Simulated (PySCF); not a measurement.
# C₃H₁₀OSi: a tour of settings, part 2 of 2

PySCF 2.14.0. Atoms count from 0. Earlier steps stand in the parts before.

### Step 4. Spin-spin couplings: PBE0/def2-SVPD

The job: settings as JSON, then the geometry in Å.

```
{"job": {"kind": "j", "xc": "PBE0", "basis": "def2-SVPD"}, "charge": 0, "multiplicity": 1}
C     -2.394308    -0.071972     0.577373
C     -1.146677     0.584625     0.000993
C      0.102425    -0.253418     0.257688
O      1.219977     0.386952    -0.283874
Si     2.772073    -0.067171    -0.289071
H     -2.297454    -0.201361     1.653124
H     -2.553454    -1.050193     0.129062
H     -3.269705     0.542362     0.382766
H     -0.999793     1.569855     0.447155
H     -1.257052     0.721752    -1.076375
H      0.245434    -0.393794     1.337156
H     -0.011691    -1.246695    -0.196298
H      3.292760    -0.215568     1.074934
H      2.953614    -1.355519    -0.967874
H      3.339436     1.058134    -1.011119
```

With the program's defaults for keys left out, this is: PBE0/def2-SVPD indirect spin-spin coupling, non-relativistic, gas phase.

Log:

```text
coarse grid: 12168 points
cycle   1  E = -484.3416356921  dE =  3.070e-01  |g| = 6.411e-01  |ddm| = 4.618e+00
cycle   2  E = -484.2096500589  dE =  1.320e-01  |g| = 1.042e+00  |ddm| = 1.669e+00
cycle   3  E = -484.4236007590  dE = -2.140e-01  |g| = 9.161e-02  |ddm| = 1.058e+00
cycle   4  E = -484.4251220019  dE = -1.521e-03  |g| = 3.857e-02  |ddm| = 1.520e-01
cycle   5  E = -484.4254965390  dE = -3.745e-04  |g| = 3.537e-03  |ddm| = 5.349e-02
cycle   6  E = -484.4254992498  dE = -2.711e-06  |g| = 7.279e-04  |ddm| = 7.013e-03
final grid: 110480 points
cycle   7  E = -484.4948512189  dE = -2.313e-05  |g| = 9.179e-03  |ddm| = 7.994e-02
cycle   8  E = -484.4948352086  dE =  1.601e-05  |g| = 1.292e-02  |ddm| = 2.095e-02
cycle   9  E = -484.4948690285  dE = -3.382e-05  |g| = 1.286e-03  |ddm| = 1.236e-02
cycle  10  E = -484.4948693990  dE = -3.706e-07  |g| = 1.551e-04  |ddm| = 1.559e-03
cycle  11  E = -484.4948694046  dE = -5.597e-09  |g| = 3.578e-05  |ddm| = 3.127e-04
cycle  12  E = -484.4948694050  dE = -3.278e-10  |g| = 1.073e-05  |ddm| = 8.263e-05
converged SCF energy = -484.4948694050

Indirect spin-spin couplings (Hz)
  i      j    bonds     total        FC       PSO       DSO        SD
  0 C    1 C    1     73.956    73.904    -0.125     0.177         -
  0 C    2 C    2      1.364     1.444    -0.103     0.023         -
  0 C    3 O    3     -8.716    -8.864     0.119     0.029         -
  0 C    4 Si   4     -0.588    -0.558    -0.054     0.043    -0.018
  0 C    5 H    1    156.984   155.281     1.062     0.640         -
  0 C    6 H    1    156.912   155.210     1.062     0.641         -
  0 C    7 H    1    159.185   157.517     1.061     0.608         -
  0 C    8 H    2     -7.298    -7.278     0.191    -0.211         -
  0 C    9 H    2     -7.278    -7.258     0.191    -0.211         -
  0 C   10 H    3      1.496     1.464     0.001     0.030         -
  0 C   11 H    3      1.477     1.446     0.002     0.029         -
  1 C    2 C    1     85.826    86.250    -0.662     0.238         -
  1 C    3 O    2    -12.279   -12.461     0.206    -0.023         -
  1 C    4 Si   3     -6.741    -6.657    -0.078     0.059    -0.066
  1 C    5 H    2     -7.410    -7.423     0.190    -0.177         -
  1 C    6 H    2     -7.438    -7.452     0.189    -0.176         -
  1 C    7 H    2     -5.974    -5.964     0.181    -0.191         -
  1 C    8 H    1    163.862   162.205     0.754     0.903         -
  1 C    9 H    1    163.971   162.314     0.754     0.902         -
  1 C   10 H    2     -5.440    -5.358     0.004    -0.086         -
  1 C   11 H    2     -5.431    -5.349     0.003    -0.086         -
  1 C   14 H    4     -0.262    -0.194     0.128    -0.195         -
  2 C    3 O    1     10.669    11.707    -0.885    -0.154         -
  2 C    4 Si   2      3.530     3.227     0.283     0.060    -0.039
  2 C    5 H    3      3.281     3.199    -0.011     0.093         -
  2 C    6 H    3      3.289     3.207    -0.011     0.094         -
  2 C    7 H    3     16.270    16.331     0.318    -0.380         -
  2 C    8 H    2     -9.383    -9.306    -0.046    -0.031         -
  2 C    9 H    2     -9.359    -9.282    -0.045    -0.032         -
  2 C   10 H    1    173.251   172.125     0.045     1.081         -
  2 C   11 H    1    173.358   172.232     0.045     1.080         -
  2 C   12 H    3      0.337     0.410     0.047    -0.120         -
  2 C   13 H    3      0.354     0.427     0.047    -0.119         -
  2 C   14 H    3      8.398     8.696     0.206    -0.504         -
  3 O    4 Si   1    -16.176   -11.430    -4.933     0.050     0.137
  3 O    5 H    4      0.505     0.458    -0.054     0.101         -
  3 O    6 H    4      0.507     0.459    -0.054     0.101         -
  3 O    7 H    4     -1.591    -1.626    -0.101     0.136         -
  3 O    8 H    3     -2.244    -2.087    -0.071    -0.087         -
  3 O    9 H    3     -2.199    -2.042    -0.071    -0.085         -
  3 O   10 H    2     -2.948    -2.378    -0.618     0.048         -
  3 O   11 H    2     -2.953    -2.382    -0.621     0.049         -
  3 O   12 H    2     -5.161    -5.335    -0.018     0.192         -
  3 O   13 H    2     -5.131    -5.305    -0.018     0.192         -
  3 O   14 H    2    -18.125   -18.090    -0.077     0.043         -
  4 Si   7 H    5     -0.380    -0.390    -0.153     0.181    -0.019
  4 Si   8 H    4      0.275     0.302    -0.174     0.191    -0.044
  4 Si   9 H    4      0.278     0.305    -0.174     0.192    -0.044
  4 Si  10 H    3     -0.921    -1.003    -0.006     0.108    -0.020
  4 Si  11 H    3     -0.917    -0.999    -0.007     0.109    -0.020
  4 Si  12 H    1   -160.223  -160.974     1.044    -0.254    -0.039
  4 Si  13 H    1   -160.296  -161.047     1.043    -0.254    -0.039
  4 Si  14 H    1   -180.676  -181.248     0.956    -0.255    -0.128
  5 H    6 H    2    -13.295   -12.816     2.143    -2.622         -
  5 H    7 H    2    -14.001   -13.481     2.207    -2.726         -
  5 H    8 H    3      2.887     2.986     0.421    -0.519         -
  5 H    9 H    3     10.322    11.133     2.045    -2.856         -
  5 H   10 H    4      0.255    -0.184    -0.952     1.391         -
  5 H   11 H    4     -0.235    -0.165     0.380    -0.450         -
  5 H   13 H    6     -0.184     0.006     0.369    -0.558         -
  5 H   14 H    6     -0.292     0.014     0.463    -0.769         -
  6 H    7 H    2    -13.987   -13.466     2.209    -2.730         -
  6 H    8 H    3     10.316    11.127     2.045    -2.856         -
  6 H    9 H    3      2.886     2.984     0.420    -0.519         -
  6 H   10 H    4     -0.234    -0.165     0.377    -0.446         -
  6 H   11 H    4      0.260    -0.179    -0.951     1.390         -
  6 H   12 H    6     -0.184     0.006     0.369    -0.558         -
  6 H   14 H    6     -0.292     0.014     0.464    -0.770         -
  7 H    8 H    3      2.664     2.768     0.415    -0.519         -
  7 H    9 H    3      2.668     2.772     0.414    -0.518         -
  7 H   10 H    4     -0.704    -0.354     1.108    -1.458         -
  7 H   11 H    4     -0.705    -0.354     1.108    -1.459         -
  7 H   12 H    6     -0.238    -0.016     0.507    -0.729         -
  7 H   13 H    6     -0.238    -0.016     0.508    -0.730         -
  8 H    9 H    2    -13.194   -12.884     1.731    -2.042         -
  8 H   10 H    3      3.566     3.545     0.262    -0.241         -
  8 H   11 H    3      8.038     8.855     1.931    -2.748         -
  8 H   12 H    5     -0.209    -0.006     0.316    -0.519         -
  8 H   13 H    5     -0.409     0.073     0.682    -1.164         -
  8 H   14 H    5     -0.161    -0.006     0.260    -0.415         -
  9 H   10 H    3      8.069     8.886     1.931    -2.747         -
  9 H   11 H    3      3.586     3.565     0.262    -0.240         -
  9 H   12 H    5     -0.409     0.072     0.682    -1.164         -
  9 H   13 H    5     -0.210    -0.006     0.318    -0.523         -
  9 H   14 H    5     -0.161    -0.006     0.261    -0.416         -
 10 H   11 H    2    -10.882   -10.617     1.451    -1.716         -
 10 H   12 H    4      0.666     0.330    -0.453     0.789         -
 10 H   14 H    4     -1.372    -0.454     0.814    -1.733         -
 11 H   13 H    4      0.666     0.331    -0.451     0.785         -
 11 H   14 H    4     -1.369    -0.452     0.814    -1.730         -
 12 H   13 H    2      9.035    10.436     0.482    -1.884         -
 12 H   14 H    2      6.123     8.006     0.568    -2.450         -
 13 H   14 H    2      6.145     8.028     0.568    -2.451         -
```

Run time: 62 s. Hardware: 1 thread, shared host.

This basis has no tight s functions, so the Fermi-contact terms are rough.

In short: J(C2,H10) 173.3 Hz, J(Si4,H12) -167.1 Hz, J(C1,H8) 163.9 Hz (means over like pairs).

### Step 5. NMR shieldings: r2SCAN/IGLO-II

The job, as its differences from that of step 4:

```diff
@@ -1,2 +1,2 @@
-{"job": {"kind": "j", "xc": "PBE0", "basis": "def2-SVPD"}, "charge": 0, "multiplicity": 1}
+{"job": {"kind": "nmr", "xc": "r2SCAN", "basis": "IGLO-II", "pop": false, "scf": {"aux": "cc-pvdz-ri", "max_cycle": 70}}, "charge": 0, "multiplicity": 1}
 C     -2.394308    -0.071972     0.577373
```

Level: r2SCAN/IGLO-II.

Log:

```text
NotImplementedError: meta-GGA GIAO
```

It took 38 s on 1 thread, shared host.

**What went wrong.** This response code has no terms for the kinetic-energy density, so it refuses meta-GGA functionals here. The remedy is to take a GGA or a hybrid, or another code.

### Step 6. Side by side: spin-spin couplings

Couplings (Hz), each a mean over the pairs like the one named, with basis size and wall time:

```
              run  Si4–H12  C2–H10  C1–H8  C0–H5  C1–C2  C0–C1  O3–Si4  functions     time
wB97X/Sadlej pVTZ   -189.6   114.3  106.2  104.1   33.8   27.9   -14.7        218  2.1 min
   PBE0/def2-SVPD   -167.1   173.3  163.9  157.7   85.8   74.0   -16.2        187     62 s
```

### Step 7. What came out

This closing draws on all 2 parts.

```
                                                           quantity                                            value
                  largest coupling of the table (wB97X/Sadlej pVTZ)                      1J(Si,H) Si4–H12, -189.6 Hz
                                13C shifts against TMS (PBE0/6-31G)                             68.3, 29.3, 11.8 ppm
1H shifts against TMS (PBE0/6-31G, means over atoms taken as alike)                       5.08, 3.72, 2.17, 1.00 ppm
                                17O shifts against H2O (PBE0/6-31G)                                        -12.5 ppm
                               29Si shifts against TMS (PBE0/6-31G)                                         -9.0 ppm
                          range of J(Si4,H12), mean over like pairs                              -189.6 to -167.1 Hz
                                      property runs in this session  4, of which 1 failed and 0 gave unsound results
```

Single values in the summary come from the first run of each kind that ended normally (wB97X/Sadlej pVTZ; PBE0/6-31G), which need not be the best level. In the run at wB97X/Sadlej pVTZ, the largest coupling of the table is Si4–H12 (mean over like pairs), -189.6 Hz, of which the Fermi-contact term gives -190.6 Hz. Couplings across rotatable bonds belong to this one conformer; where others are populated, the observed values are averages, and the simulated multiplets take (2 J gauche + J anti)/3 across rotating chain bonds. At PBE0/6-31G: The largest span, 142 ppm, is at Si4, where the paramagnetic term is -430 ppm. The coupling Si4–H12, as a mean over pairs of its kind, runs from -189.6 Hz (wB97X/Sadlej pVTZ) to -167.1 Hz (PBE0/def2-SVPD). Couplings from bases without tight functions are rough.
